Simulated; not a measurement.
CH4Si, SMILES C[SiH], the interaction energy of a dimer with the counterpoise correction

With the program through its Python package.

The cells in order, each with its output:

In [1]:
```python
import dft as az
```

In [2]:
```python
FIRST = [
    ("C", (-0.1429, -0.3847, -0.4389)),
    ("Si", (0.7686, 0.3435, 1.0629)),
    ("H", (-1.1999, -0.5169, -0.2179)),
    ("H", (0.2675, -1.3506, -0.7158)),
    ("H", (-0.0578, 0.2776, -1.298)),
    ("H", (0.3644, 1.6311, 1.6077)),
]
SECOND = [
    ("C", (-3.4732, -0.3321, -1.5159)),
    ("Si", (-4.6896, -1.2217, -0.356)),
    ("H", (-3.0334, -1.0344, -2.2209)),
    ("H", (-2.6679, 0.1336, -0.9567)),
    ("H", (-3.9822, 0.4433, -2.0847)),
    ("H", (-5.8382, -1.9268, -0.9052)),
]
```

In [3]:
```python
def energy(atoms, ghosts=()):
    molecule = az.Crystal.molecule()
    for symbol, xyz in atoms:
        molecule = molecule.atom(symbol, xyz)
    calc = (
        molecule.calculation()
        .basis(gaussian="def2-SVPD")
        .correlation("MP2")
    )
    deck = calc.input()
    if ghosts:
        deck = deck.set(az.key.basis.gaussian.ghost_atoms, [{"symbol": s, "position_ang": list(xyz)} for s, xyz in ghosts])
    return az.Session.from_dict(deck).plan().execute().report["free_energy_ev"]
```

In [4]:
```python
# monomers in their own basis and in the basis of the dimer
both = energy(FIRST + SECOND)
alone = energy(FIRST) + energy(SECOND)
ghosted = energy(FIRST, SECOND) + energy(SECOND, FIRST)
print(f"dimer {both:.6f} eV")
print(f"interaction, uncorrected   {23.060548 * (both - alone):8.3f} kcal/mol")
print(f"interaction, counterpoise  {23.060548 * (both - ghosted):8.3f} kcal/mol")
print(f"basis-set superposition    {23.060548 * (alone - ghosted):8.3f} kcal/mol")
```
```text
dimer -17914.353442 eV
interaction, uncorrected      0.041 kcal/mol
interaction, counterpoise     1.931 kcal/mol
basis-set superposition       1.889 kcal/mol
```

In this basis both values are repulsive.

Caveats:
- The settings weren't tested for convergence.
- The dimer is a generated trial pose of unrelaxed monomers, not a minimum, so the figure is no binding energy, and the basis set is small.
- Finished in 19 s on 1 thread of Intel(R) Xeon(R) Platinum 8259CL CPU @ 2.50GHz (Skylake/Cascade Lake) (shared host), peak memory 0.39 GiB.

(Lines on the test bed's own set-up are left out of the output.)
